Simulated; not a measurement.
# RaCl2 (CdCl2 type): equation of state and elastic constants

Computed with an electronic-structure code (DFT PBE, scalar-relativistic, plane waves, PAW, unless a step's input says otherwise).

### Step 1. Starting point

Symmetry: R-3m, No. 166, trigonal system. Conventional cell: a = 4.964 Å, b = 4.964 Å, c = 24.567 Å, α = 90.00°, β = 90.00°, γ = 120.00°. Ra (site symmetry -3m) has 6 Cl at 3.18 Å as nearest neighbours. Cl (site symmetry 3m) has 3 Ra at 3.18 Å as nearest neighbours.

As a file:

```cif
data_structure
_symmetry_space_group_name_H-M 'R-3m:H'
_symmetry_Int_Tables_number 166
_cell_length_a 4.9644
_cell_length_b 4.9644
_cell_length_c 24.5672
_cell_angle_alpha 90.000
_cell_angle_beta 90.000
_cell_angle_gamma 120.000
_cell_volume 524.34
loop_
_atom_site_label
_atom_site_type_symbol
_atom_site_symmetry_multiplicity
_atom_site_Wyckoff_symbol
_atom_site_fract_x
_atom_site_fract_y
_atom_site_fract_z
_atom_site_occupancy
Ra1 Ra 3 a 0.00000 0.00000 0.00000 1
Cl1 Cl 6 c 0.33333 0.66667 0.94389 1
```

An earlier run at PBE left this cell at 58.260 Å³/atom and 0.00 GPa (6×6×6 mesh).

Volume factors to run: 0.980, 1.020, 0.960, 1.040, 1.070, 1.100, 0.945.

### Step 2. At 0.980 of the relaxed volume

The input, input.yaml:

```yaml
crystal:
  lattice:
    - [2.4655187738, 1.4234679277, 8.1341173659]
    - [-2.4655187738, 1.4234679277, 8.1341173659]
    - [0.0, -2.8469358555, 8.1341173659]
  atoms:
    - { symbol: Ra, position: [0.0, 0.0, 0.0] }
    - { symbol: Cl, position: [0.2772195737, 0.2772195737, 0.2772195737] }
    - { symbol: Cl, position: [0.7227804263, 0.7227804263, 0.7227804263] }
basis:
  ecutwfc: 600
  ecutrho_ratio: 5
kpoints:
  mp_grid: { grid: [6, 6, 6] }
hamiltonian:
  xc: pbe
scf:
  occupations: { method: gaussian, width: 0.05 }
output:
  forces: true
  stress: true
  eigenvalues: true
relax:
  f_tol: 0.01
  max_steps: 40
  cell: { stress_tol: 0.1, fix: [volume] }
```

Command:

```bash
dft run input.yaml --threads 2 --pin off --max-ram 3072MiB --backend cpu --events-out ev --progress --plain --runs-dir out
```

**Question.** How long does this run take on 2 threads of AMD EPYC 7R43 (Zen 3), shared host, and how much memory does it need?

About 27 s, with a peak of 0.9 GiB.
